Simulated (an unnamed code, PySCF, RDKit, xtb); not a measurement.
# CH6S2SeSi: which of the isomers drawn lies lowest?, part 2 of 2

Which of a sample of isomers of CH6S2SeSi is the most stable in the gas at 298.15 K, and what are its properties? The sample is small against all isomers, and the most stable one of this formula need not be in it. One structure proposed beforehand is put among the starts (marked given), to see whether the search confirms or beats it.

xtb, the unnamed code and PySCF; isolated molecules. The steps go on from the part before.

## (11) c432b at CCSD(T)/def2-SVP

input.yaml

```yaml
crystal:
  periodic: [false, false, false]
  atoms:
    - symbol: C
      position_ang: [-1.739466, 0.378119, 2.400877]
    - symbol: S
      position_ang: [-2.960256, 0.561108, -0.575378]
    - symbol: S
      position_ang: [0.901346, -0.277562, -0.189175]
    - symbol: Se
      position_ang: [0.410070, 1.883273, 0.134572]
    - symbol: Si
      position_ang: [-1.725412, 1.508294, 0.917846]
    - symbol: H
      position_ang: [-1.181563, 0.834975, 3.232795]
    - symbol: H
      position_ang: [-2.771893, 0.180244, 2.730407]
    - symbol: H
      position_ang: [-1.259362, -0.579147, 2.145148]
    - symbol: H
      position_ang: [-2.222896, 2.885588, 1.219871]
    - symbol: H
      position_ang: [-2.893567, 1.594596, -1.445095]
    - symbol: H
      position_ang: [0.202392, -0.422138, -1.341802]
basis:
  gaussian:
    orbitals: def2-SVP
correlation:
  method: ccsd_t
  frozen_orbitals: {C: 1, Si: 5, Se: 9, S: 5, H: 0}
```

Started as:

```sh
dft run input.yaml --threads 2 --pin off --max-ram 4350MiB --events-out events.jsonl --progress --plain --runs-dir runs
```

Log, cut to the lines that bear on the results:

```text
Warning: RAYON_NUM_THREADS=2 ignored (pool sized by the plan → 2); use --threads N
Functional definition: HF
  name "HF"
[...]
1255 factors; integrals over basis functions are off by at most 1.2e-3 eV
[...]
mean field -95909.38897076 eV, -3524.6050349565 hartree, gradient 2.8e-6 eV, S^2 0.000000; 0 other end points of the search recorded, 0 dependent functions left out
25 core orbitals not correlated: weight in the atoms' cores, before any rotation towards them, 1.000 or more for the frozen orbitals, at most 0.000 for the correlated occupied ones
reference -95909.38897076 eV, -3524.6050349565 hartree; 21, 21 occupied and 84, 84 virtual orbitals, 1255 factors
second order -20.10384019 eV of doubles, -0.00000000 eV of singles
cycle   1  -21.10482602 eV  change    -1.0e0 eV  update   1.0e-1
[...]
cycle   9  -21.76355819 eV  change    1.4e-5 eV  update   3.0e-5
perturbative correction -0.65465606 eV, -0.0240581666 hartree
Total energy: -95931.80718501 eV, -3525.4288891346 hartree
```

It took 21 s on 2 threads of Arm Neoverse V2, shared host; peak memory 0.72 GiB.

## (12) The ranking

Energies in kcal/mol from c654b; G adds the thermal terms to the CCSD(T)/def2-SVP + MP2/def2-TZVPP - MP2/def2-SVP energy. The columns left of the relaxed level are at the tight-binding geometries.

| label | SMILES | spin | GFN2-xTB | HF/STO-3G | r2SCAN-D4/def2-SVP | r2SCAN-D4/def2-SVP, relaxed | HF/def2-SVP | MP2/def2-SVP | CCSD(T)/def2-SVP + MP2/def2-TZVPP - MP2/def2-SVP | G | share at equilibrium | T1 |
| --- | --- | --- | --- | --- | --- | --- | --- | --- | --- | --- | --- | --- |
| c654b | C[Se][SiH](S)S | singlet | 0.0 | 0.0 | 0.0 | 0.0 | 0.0 | 0.0 | 0.0 | 0.0 | 100.0 % | 0.009 |
| c432b | C[Si@H](S)[Se]S | singlet | -0.6 | 0.5 | 7.8 | 6.7 | 7.1 | 8.1 | 7.3 | 7.1 | < 0.1 % | 0.009 |
| c432a | C[Si@H](S)[Se]S | singlet | -1.9 | 1.6 | 9.7 | 7.3 | 7.2 | 8.9 | 7.5 | 7.5 | < 0.1 % | 0.009 |

Lowest found: c654b, `C[Se][SiH](S)S`, a singlet. Bond lengths: C1–Se4 1.969 Å, S2–Si5 2.149 Å, S3–Si5 2.155 Å, Se4–Si5 2.272 Å, C1–H6 1.098 Å, C1–H7 1.098 Å, C1–H8 1.098 Å, Si5–H9 1.492 Å, S2–H10 1.353 Å, S3–H11 1.353 Å. Some angles: C1–Se4–Si5 96.0°, S2–Si5–S3 113.9°, S2–Si5–Se4 102.9°, S3–Si5–Se4 113.4°, Se4–C1–H6 109.8°, Se4–C1–H7 106.1°, Se4–C1–H8 110.5°, S2–Si5–H9 112.4°, S3–Si5–H9 101.8°, Se4–Si5–H9 112.8°.

```xyz
11

C    -1.6690    1.1605    1.6576
S     2.0496    2.9802   -1.1748
S     0.8727   -0.3935   -0.6765
Se   -0.9281    2.6020    0.5400
Si    1.0672    1.5923    0.1388
H    -1.5834    0.2000    1.1322
H    -2.7267    1.4090    1.8141
H    -1.1517    1.1198    2.6253
H     1.8479    1.3368    1.3841
H     3.1594    2.2150   -1.2896
H     0.1706    0.0118   -1.7600
```

## (13) Density, orbitals and dipole (PBE0/def2-SVPD)

input.yaml

```yaml
crystal:
  periodic: [false, false, false]
  atoms:
    - {symbol: C, position_ang: [-1.669007, 1.160550, 1.657646]}
    - {symbol: S, position_ang: [2.049575, 2.980186, -1.174789]}
    - {symbol: S, position_ang: [0.872675, -0.393454, -0.676455]}
    - {symbol: Se, position_ang: [-0.928121, 2.602039, 0.540000]}
    - {symbol: Si, position_ang: [1.067221, 1.592346, 0.138770]}
    - {symbol: H, position_ang: [-1.583430, 0.200018, 1.132246]}
    - {symbol: H, position_ang: [-2.726741, 1.409010, 1.814066]}
    - {symbol: H, position_ang: [-1.151707, 1.119756, 2.625279]}
    - {symbol: H, position_ang: [1.847919, 1.336805, 1.384142]}
    - {symbol: H, position_ang: [3.159426, 2.214969, -1.289642]}
    - {symbol: H, position_ang: [0.170574, 0.011757, -1.760005]}
basis:
  gaussian:
    orbitals: def2-SVPD
output: {forces: true, orbitals: {seedname: orbitals}}
hamiltonian:
  xc: {name: PBE0}
```

Started as:

```sh
dft run input.yaml --threads 2 --pin off --max-ram 4350MiB --events-out events.jsonl --progress --plain --runs-dir runs
```

Log, cut to the lines that bear on the results:

```text
Warning: RAYON_NUM_THREADS=2 ignored (pool sized by the plan → 2); use --threads N
Functional definition: PBE0
  name "PBE0"
[...]
1791 factors; integrals over basis functions are off by at most 1.3e-3 eV
[...]
mean field -95997.88836779 eV, -3527.8573278106 hartree, gradient 3.6e-5 eV, S^2 0.000000; 0 other end points of the search recorded, 0 dependent functions left out
[...]
Atom 6 at    -2.726741     1.409010     1.814066 Å, force     0.045499    -0.028057    -0.003907 eV/Å
Atom 7 at    -1.151707     1.119756     2.625279 Å, force    -0.033042     0.007862    -0.054714 eV/Å
Atom 8 at     1.847919     1.336805     1.384142 Å, force    -0.007462     0.032933    -0.009375 eV/Å
Atom 9 at     3.159426     2.214969    -1.289642 Å, force     0.004599     0.011065    -0.019048 eV/Å
Atom 10 at     0.170574     0.011757    -1.760005 Å, force     0.009996    -0.021882    -0.001709 eV/Å
Dipole moment:    -0.091378    -0.221258     0.148463 e Å
```

Wall time 9 s (2 threads of Arm Neoverse V2, shared host); peak memory 0.65 GiB.

## (14) Electronic excitations (TD-CAM-B3LYP/def2-SVPD)

An in-house driver calls PySCF's response routines at TD-CAM-B3LYP/def2-SVPD; it has no typed input.

Log:

```text
coarse grid: 46392 points
cycle   1  E = -3528.6543485453  dE = -6.447e-01  |g| = 3.633e-01  |ddm| = 4.118e+00
cycle   2  E = -3528.6705835539  dE = -1.624e-02  |g| = 3.021e-01  |ddm| = 1.272e+00
cycle   3  E = -3528.6990332867  dE = -2.845e-02  |g| = 4.681e-02  |ddm| = 6.382e-01
cycle   4  E = -3528.6996547435  dE = -6.215e-04  |g| = 1.441e-02  |ddm| = 1.083e-01
cycle   5  E = -3528.6997198000  dE = -6.506e-05  |g| = 2.679e-03  |ddm| = 3.140e-02
cycle   6  E = -3528.6997225641  dE = -2.764e-06  |g| = 9.973e-04  |ddm| = 7.572e-03
final grid: 91936 points
cycle   7  E = -3528.6997200154  dE = -1.485e-07  |g| = 9.640e-04  |ddm| = 3.887e-03
cycle   8  E = -3528.6997200294  dE = -1.400e-08  |g| = 9.602e-04  |ddm| = 2.593e-03
cycle   9  E = -3528.6997202467  dE = -2.173e-07  |g| = 6.220e-05  |ddm| = 1.253e-03
cycle  10  E = -3528.6997202480  dE = -1.298e-09  |g| = 2.044e-05  |ddm| = 1.238e-04
cycle  11  E = -3528.6997202482  dE = -2.092e-10  |g| = 7.039e-06  |ddm| = 4.985e-05
converged SCF energy = -3528.6997202482

Static polarisability (au): isotropic 111.439, principal 89.966 114.862 129.488

Singlet excitations
state   eV       nm        f      main configurations
  1   4.7851    259.1   0.00461   H->L 0.87
  2   5.6931    217.8   0.01157   H-1->L 0.35, H->L+1 0.21, H-1->L+2 0.12
  3   5.7089    217.2   0.01368   H->L+1 0.38, H->L+3 0.23, H-1->L 0.18
  4   6.0194    206.0   0.00396   H-2->L 0.42, H-2->L+2 0.16
  5   6.0940    203.5   0.01683   H->L+2 0.34, H->L+3 0.33, H->L+1 0.11
  6   6.2886    197.2   0.04454   H-1->L+1 0.38, H->L+2 0.23, H->L+3 0.08
  7   6.4569    192.0   0.08109   H-2->L+1 0.17, H->L+3 0.15, H->L+2 0.14
  8   6.5105    190.4   0.01769   H-1->L+2 0.36, H-2->L+2 0.09

Triplet excitations (Tamm-Dancoff, eV): 4.4093 5.1881 5.3306
```

The roots found:

| excited state | energy (eV) | strength |
| --- | --- | --- |
| 1 | 4.785 | 0.0046 |
| 2 | 5.693 | 0.0116 |
| 3 | 5.709 | 0.0137 |
| 4 | 6.019 | 0.0040 |
| 5 | 6.094 | 0.0168 |
| 6 | 6.289 | 0.0445 |
| 7 | 6.457 | 0.0811 |
| 8 | 6.511 | 0.0177 |

## (15) NMR shieldings (GIAO PBE0/pcSseg-1)

An in-house driver calls PySCF's response routines at GIAO PBE0/pcSseg-1; it has no typed input.

Log:

```text
coarse grid: 46392 points
cycle   1  E = -3528.1508856446  dE = -7.423e-01  |g| = 7.193e-01  |ddm| = 3.229e+00
cycle   2  E = -3528.1502611599  dE =  6.245e-04  |g| = 4.977e-01  |ddm| = 8.607e-01
cycle   3  E = -3528.1873002101  dE = -3.704e-02  |g| = 1.441e-01  |ddm| = 6.264e-01
cycle   4  E = -3528.1929351016  dE = -5.635e-03  |g| = 3.684e-02  |ddm| = 2.062e-01
cycle   5  E = -3528.1932953270  dE = -3.602e-04  |g| = 5.946e-03  |ddm| = 4.486e-02
cycle   6  E = -3528.1933041019  dE = -8.775e-06  |g| = 1.614e-03  |ddm| = 8.951e-03
final grid: 91936 points
cycle   7  E = -3528.1933366265  dE =  4.083e-07  |g| = 2.039e-03  |ddm| = 4.305e-03
cycle   8  E = -3528.1933357141  dE =  9.125e-07  |g| = 2.723e-03  |ddm| = 5.144e-03
cycle   9  E = -3528.1933378147  dE = -2.101e-06  |g| = 1.744e-04  |ddm| = 2.818e-03
cycle  10  E = -3528.1933378234  dE = -8.724e-09  |g| = 2.631e-05  |ddm| = 2.503e-04
cycle  11  E = -3528.1933378235  dE = -5.730e-11  |g| = 2.762e-06  |ddm| = 2.072e-05
converged SCF energy = -3528.1933378235

GIAO shielding tensors (ppm)
atom      isotropic    diamagn.    paramagn.     s11        s22        s33       span
  0 C      173.056     248.444     -75.388    161.084    167.500    190.582     29.498
  1 S      662.024    1055.637    -393.613    539.417    641.281    805.374    265.957
  2 S      632.654    1059.090    -426.435    534.439    559.273    804.251    269.812
  3 Se    1923.700    3000.787   -1077.088   1718.737   1800.909   2251.453    532.716
  4 Si     319.654     877.654    -558.001    220.438    352.511    386.012    165.574
  5 H       29.133      30.876      -1.743     22.133     28.953     36.313     14.179
  6 H       29.497      28.093       1.404     23.004     26.152     39.336     16.332
  7 H       29.375      29.006       0.369     23.226     26.333     38.567     15.341
  8 H       25.239      28.231      -2.992     21.991     22.770     30.956      8.965
  9 H       30.221      28.209       2.012     22.248     26.911     41.504     19.256
 10 H       30.243      30.604      -0.362     23.704     27.551     39.472     15.768
```

Isotropic shieldings, averaged over atoms that the bond graph makes equivalent (absolute, not shifts; non-relativistic, which misses 10 ppm and more beside bromine and heavier atoms):

| atoms | shielding (ppm) |
| --- | --- |
| C1 | 173.1 |
| S2, S3 | 647.3 |
| Se4 | 1923.7 |
| Si5 | 319.7 |
| H6, H7, H8 | 29.34 |
| H9 | 25.24 |
| H10, H11 | 30.23 |

## (16) The cation at the same geometry (PBE0/def2-SVPD)

input.yaml, as its differences from that of step 13:

```diff
@@ -17,4 +17,7 @@
     orbitals: def2-SVPD
-output: {forces: true, orbitals: {seedname: orbitals}}
+magnetization:
+  spin_polarized: true
+  initial_magnetization: 1
 hamiltonian:
   xc: {name: PBE0}
+total_charge: 1
```

Started as:

```sh
dft run input.yaml --threads 2 --pin off --max-ram 4350MiB --events-out events.jsonl --progress --plain --runs-dir runs
```

Log, cut to the lines that bear on the results:

```text
Warning: RAYON_NUM_THREADS=2 ignored (pool sized by the plan → 2); use --threads N
[... 2 set-up lines as earlier in the session ...]
[...]
1791 factors; integrals over basis functions are off by at most 1.3e-3 eV
[...]
mean field -95989.21070202 eV, -3527.5384294753 hartree, gradient 1.6e-5 eV, S^2 0.755886; 5 other end points of the search recorded, 0 dependent functions left out
reference -95989.21076568 eV, -3527.5384318148 hartree; 46, 45 occupied and 141, 142 virtual orbitals, 1791 factors
Total energy: -95989.21076568 eV, -3527.5384318148 hartree
```

Wall time 28 s (2 threads of Arm Neoverse V2, shared host); peak memory 0.94 GiB.

Difference from the parent: 8.68 eV.

## (17) The anion at the same geometry (PBE0/def2-SVPD)

input.yaml

```yaml
crystal:
  periodic: [false, false, false]
  atoms:
    - symbol: C
      position_ang: [-1.669007, 1.160550, 1.657646]
    - symbol: S
      position_ang: [2.049575, 2.980186, -1.174789]
    - symbol: S
      position_ang: [0.872675, -0.393454, -0.676455]
    - symbol: Se
      position_ang: [-0.928121, 2.602039, 0.540000]
    - symbol: Si
      position_ang: [1.067221, 1.592346, 0.138770]
    - symbol: H
      position_ang: [-1.583430, 0.200018, 1.132246]
    - symbol: H
      position_ang: [-2.726741, 1.409010, 1.814066]
    - symbol: H
      position_ang: [-1.151707, 1.119756, 2.625279]
    - symbol: H
      position_ang: [1.847919, 1.336805, 1.384142]
    - symbol: H
      position_ang: [3.159426, 2.214969, -1.289642]
    - symbol: H
      position_ang: [0.170574, 0.011757, -1.760005]
basis:
  gaussian:
    orbitals: def2-SVPD
total_charge: -1
magnetization:
  spin_polarized: true
  initial_magnetization: 1
hamiltonian:
  xc: {name: PBE0}
scf:
  lower_state_search: off
```

Started as:

```sh
dft run input.yaml --threads 2 --pin off --max-ram 4350MiB --events-out events.jsonl --progress --plain --runs-dir runs
```

Log, cut to the lines that bear on the results:

```text
Warning: RAYON_NUM_THREADS=2 ignored (pool sized by the plan → 2); use --threads N
[... 2 set-up lines as earlier in the session ...]
[...]
1791 factors; integrals over basis functions are off by at most 1.3e-3 eV
[...]
mean field -95997.31313628 eV, -3527.8361884423 hartree, gradient 7.5e-6 eV, S^2 0.752097; 0 other end points of the search recorded, 0 dependent functions left out
reference -95997.31318120 eV, -3527.8361900931 hartree; 47, 46 occupied and 140, 141 virtual orbitals, 1791 factors
Total energy: -95997.31318120 eV, -3527.8361900931 hartree
Checks for a lower state left out: stability, starts, cluster_reference, orbital_swaps, neighbouring_geometries, increment
```

It took 15 s on 2 threads of Arm Neoverse V2, shared host; peak memory 0.71 GiB.

Parent less the species with the added electron: -0.58 eV. The extra electron isn't bound at this geometry, so the number measures the basis, not the molecule.

## (18) The triplet at the same geometry (PBE0/def2-SVPD)

input.yaml

```yaml
crystal:
  periodic: [false, false, false]
  atoms:
    - {symbol: C, position_ang: [-1.669007, 1.160550, 1.657646]}
    - {symbol: S, position_ang: [2.049575, 2.980186, -1.174789]}
    - {symbol: S, position_ang: [0.872675, -0.393454, -0.676455]}
    - {symbol: Se, position_ang: [-0.928121, 2.602039, 0.540000]}
    - {symbol: Si, position_ang: [1.067221, 1.592346, 0.138770]}
    - {symbol: H, position_ang: [-1.583430, 0.200018, 1.132246]}
    - {symbol: H, position_ang: [-2.726741, 1.409010, 1.814066]}
    - {symbol: H, position_ang: [-1.151707, 1.119756, 2.625279]}
    - {symbol: H, position_ang: [1.847919, 1.336805, 1.384142]}
    - {symbol: H, position_ang: [3.159426, 2.214969, -1.289642]}
    - {symbol: H, position_ang: [0.170574, 0.011757, -1.760005]}
basis:
  gaussian:
    orbitals: def2-SVPD
magnetization:
  spin_polarized: true
  initial_magnetization: 2
hamiltonian:
  xc: pbe0
```

Started as:

```sh
dft run input.yaml --threads 2 --pin off --max-ram 4350MiB --events-out events.jsonl --progress --plain --runs-dir runs
```

Log, cut to the lines that bear on the results:

```text
Warning: RAYON_NUM_THREADS=2 ignored (pool sized by the plan → 2); use --threads N
[... 2 set-up lines as earlier in the session ...]
[...]
1791 factors; integrals over basis functions are off by at most 1.3e-3 eV
[...]
mean field -95993.48482820 eV, -3527.6955007153 hartree, gradient 1.2e-5 eV, S^2 2.005336; 6 other end points of the search recorded, 0 dependent functions left out
reference -95993.48488409 eV, -3527.6955027692 hartree; 47, 45 occupied and 140, 142 virtual orbitals, 1791 factors
Total energy: -95993.48488409 eV, -3527.6955027692 hartree
```

Run time: 26 s. Hardware: 2 threads of Arm Neoverse V2, shared host; peak memory 0.93 GiB.

It lies 4.40 eV above the singlet.

## (19) What came out

The summary covers parts 1 to 2.

```
                                           quantity                                                                       value
                             lowest structure found                                                     C[Se][SiH](S)S, singlet
                                      next finalist                          C[Si@H](S)[Se]S, singlet, 7.1 kcal/mol higher in G
          share at equilibrium, among the finalists                                                                     100.0 %
                                             funnel  118 starts, 115 minima at GFN2-xTB, 15 screening runs, 4 relaxed, 3 ranked
                     dipole moment (PBE0/def2-SVPD)                                                                      1.35 D
                       HOMO energy (PBE0/def2-SVPD)                                                                    -6.82 eV
                       LUMO energy (PBE0/def2-SVPD)                                                                    -0.77 eV
                     HOMO–LUMO gap (PBE0/def2-SVPD)                                                                     6.05 eV
         lowest excitation (TD-CAM-B3LYP/def2-SVPD)                                                         4.79 eV (f = 0.005)
       strongest of the states computed, same level                                                         6.46 eV (f = 0.081)
lowest triplet excitation, same level, Tamm-Dancoff                                                                     4.41 eV
                         vertical ionisation energy                                                                     8.68 eV
                         vertical electron affinity                          -0.58 eV (unbound: the value depends on the basis)
                      vertical triplet less singlet                                                                    +4.40 eV
```

In words: The search ends on `C[Se][SiH](S)S`. The margin of 7.1 kcal/mol over the next finalist is beyond the usual error of the last level; it says nothing of structures that weren't ranked. HF/STO-3G, r2SCAN-D4/def2-SVP, r2SCAN-D4/def2-SVP, relaxed, HF/def2-SVP and MP2/def2-SVP already put its bonding pattern lowest among the structures in one piece; GFN2-xTB favours the singlet C[SiH2]S[Se]S (c119b, not a finalist). 73 minima inside the window were never screened. Lowest found is not proven lowest: the search is finite, and each finalist counts with one conformer. Only 40 drawn patterns were tried, so whole families of isomers are missing, and the result ranks this sample alone.
